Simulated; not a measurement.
## One input on several machines: PBE with gradient, C8H6S2, SMILES c1csc(c1)c1cccs1

Program: an electronic-structure code. No other job shared the machine, and each run was timed once from launch to exit. Hardware: an Arm Neoverse N1 node (56 of its 64 cores, memory capped at 64 GiB); a node with four NVIDIA GB300 Max-Q cards and 144 Grace (Neoverse V2) cores; a node with four NVIDIA GB200 cards and 144 Grace (Neoverse V2) cores; a node with eight NVIDIA H100 80GB cards and 96 AMD EPYC 7R13 cores; an Intel Xeon 6975P-C node (Granite Rapids, 96 cores, 192 hardware threads, 360 GiB). System services beside the runs took up to 5 cores. Precision is the program's default, which works at lower precision where that pays. Card memory is the largest of readings taken every 0.4 s, so short peaks can be missed, and it isn't given for runs under 3 s. The program fits or factors the two-electron integrals of a Gaussian basis by default.

Commands are shown without the flags for output files and display.

```
atoms           : 16
electrons       : 86
basis           : cc-pvqz
basis functions : 738
```

Input used:

```yaml
crystal:
  periodic: [false, false, false]
  atoms:
    - { symbol: C, position_ang: [-2.8800, -0.5900, 0.5200] }
    - { symbol: C, position_ang: [-3.1900, 0.6900, 0.1300] }
    - { symbol: S, position_ang: [-1.8000, 1.5800, -0.3200] }
    # ... 12 more atoms, left out here ...
    - { symbol: H, position_ang: [3.9300, 1.5200, -0.9600] }
basis:
  gaussian: { orbitals: cc-pvqz }
output: { forces: true }
```

| machine share | command | wall time | CPU time | SCF iterations | threads | host memory (GiB) | fullest card (GiB) |
| --- | --- | --- | --- | --- | --- | --- | --- |
| 1 × GB300 | dft run input.yaml --backend cuda --devices 1 | 6.0 s | 2.8 min | 26 | 144 | 1.4 | 5.4 |
| 1 × H100 | dft run input.yaml --backend cuda --devices 1 | 3.4 s | 69 s | 26 | 96 | 1.3 | 9.8 |
| 56 threads, Neoverse N1 | taskset -c 8-63 dft run input.yaml --threads 56 --backend cpu --max-ram 64GiB | 5.1 s | 2.7 min | 26 | 56 | 3.0 |  |
| 96 threads, EPYC 7R13 | dft run input.yaml --backend cpu | 4.1 s | 3.7 min | 26 | 96 | 3.3 |  |
| 96 threads, Xeon 6975P-C | dft run input.yaml --backend cpu | 2.4 s | 2.2 min | 26 | 96 | 3.2 |  |

SCF iterations count the mean-field evaluations of all starts and steps, without the stability tests.

Among these rows the slowest (1 × GB300) takes 2.5 times as long as the fastest (96 threads, Xeon 6975P-C).

How long does the same input take on 1 × GB200 (dft run input.yaml --backend cuda --devices 1)?

3.5 s, in 26 SCF iterations, within noise the same as the time on 1 × H100; peak host memory 1.2 GiB, 10 GiB on the fullest card.
